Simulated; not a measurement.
A first try at vertical energies of changing the electron count of GeH₇NOSi, SMILES N[SiH2][O][GeH3], using the program through its Python package.

Input file `geh7nosi.xyz`:
```text
11

N    -1.84350    1.45780    0.54850
Si   -0.48000    0.41000    0.62280
O    -0.06610   -0.07010   -0.97920
Ge    1.45590   -1.13970   -0.76040
H    -2.64300    0.97160    0.01990
H    -1.62030    2.31650   -0.08110
H     0.66660    1.13150    1.26540
H    -0.79150   -0.74940    1.42320
H     1.85980   -1.62440   -2.10620
H     2.54620   -0.37870   -0.05380
H     0.98120   -2.38220    0.12160
```

The script, `ip_geh7nosi.py`:
```python
import dft as az


def energy_of(molecule, charge=0, unpaired=0):
    calc = (
        molecule.calculation()
        .basis(gaussian='def2-SVPD')
        .functional('pbe')
    )
    if charge:
        calc = calc.charge(charge)
    if unpaired:
        calc = calc.spin('collinear', total=unpaired)
    return calc.run(threads=1).report()['free_energy_ev']


def main() -> None:
    molecule = az.Crystal.molecule_from_extxyz('geh7nosi.xyz')

    parent = energy_of(molecule, 0, 0)
    cation = energy_of(molecule, 1, 1)
    print(f'E(N)   = {parent:.5f} eV')
    print(f'E(N-1) = {cation:.5f} eV  (1 unpaired)')
    print(f'vertical ionisation energy {cation - parent:.3f} eV')
    anion = energy_of(molecule, -1, 1)
    print(f'E(N+1) = {anion:.5f} eV  (1 unpaired)')
    print(f'vertical electron affinity {parent - anion:.3f} eV' + ('' if anion < parent else ' (unbound in this basis)'))
    print(f'fundamental gap IP - EA = {cation + anion - 2 * parent:.3f} eV')


if __name__ == '__main__':
    main()
```

`python ip_geh7nosi.py` gives:
```text
Traceback (most recent call last):
  File "ip_geh7nosi.py", line 32, in <module>
    main()
    ~~~~^^
  File "ip_geh7nosi.py", line 20, in main
    parent = energy_of(molecule, 0, 0)
  File "ip_geh7nosi.py", line 14, in energy_of
    return calc.run(threads=1).report()['free_energy_ev']
           ~~~~~~~~~~~~~~~~~~~~~~~~~~^^
TypeError: 'dict' object is not callable
```

What is wrong, and how is it mended?

The fault: report is a dict, not a method. The correction:

```diff
--- before
+++ after
@@ -13,3 +13,3 @@
         calc = calc.spin('collinear', total=unpaired)
-    return calc.run(threads=1).report()['free_energy_ev']
+    return calc.run(threads=1).report['free_energy_ev']
```

With that change:

```console
$ python ip_geh7nosi.py
E(N)   = -68019.53212 eV
E(N-1) = -68009.90371 eV  (1 unpaired)
vertical ionisation energy 9.628 eV
E(N+1) = -68018.64749 eV  (1 unpaired)
vertical electron affinity -0.885 eV (unbound in this basis)
fundamental gap IP - EA = 10.513 eV
```

Notes:
- Total energies depend on the basis set; only differences at equal settings carry meaning.
- The geometry is a force-field or estimated start, not a minimum of this method, and the basis set is short of its limit. All parts are taken at fixed geometry, without zero-point energy. At an unrelaxed start these energies can be a whole eV from those at the minimum, and a small affinity can change sign.
- A negative electron affinity means that the anion is unbound here; its size hangs on the basis and tends to about zero as the basis grows, and so does its part in any gap built on it.
- It ran for 86 s on 1 thread of Arm Neoverse V1 (shared host), peak memory 0.54 GiB.

(Lines on the test bed's own set-up are left out of the output.)
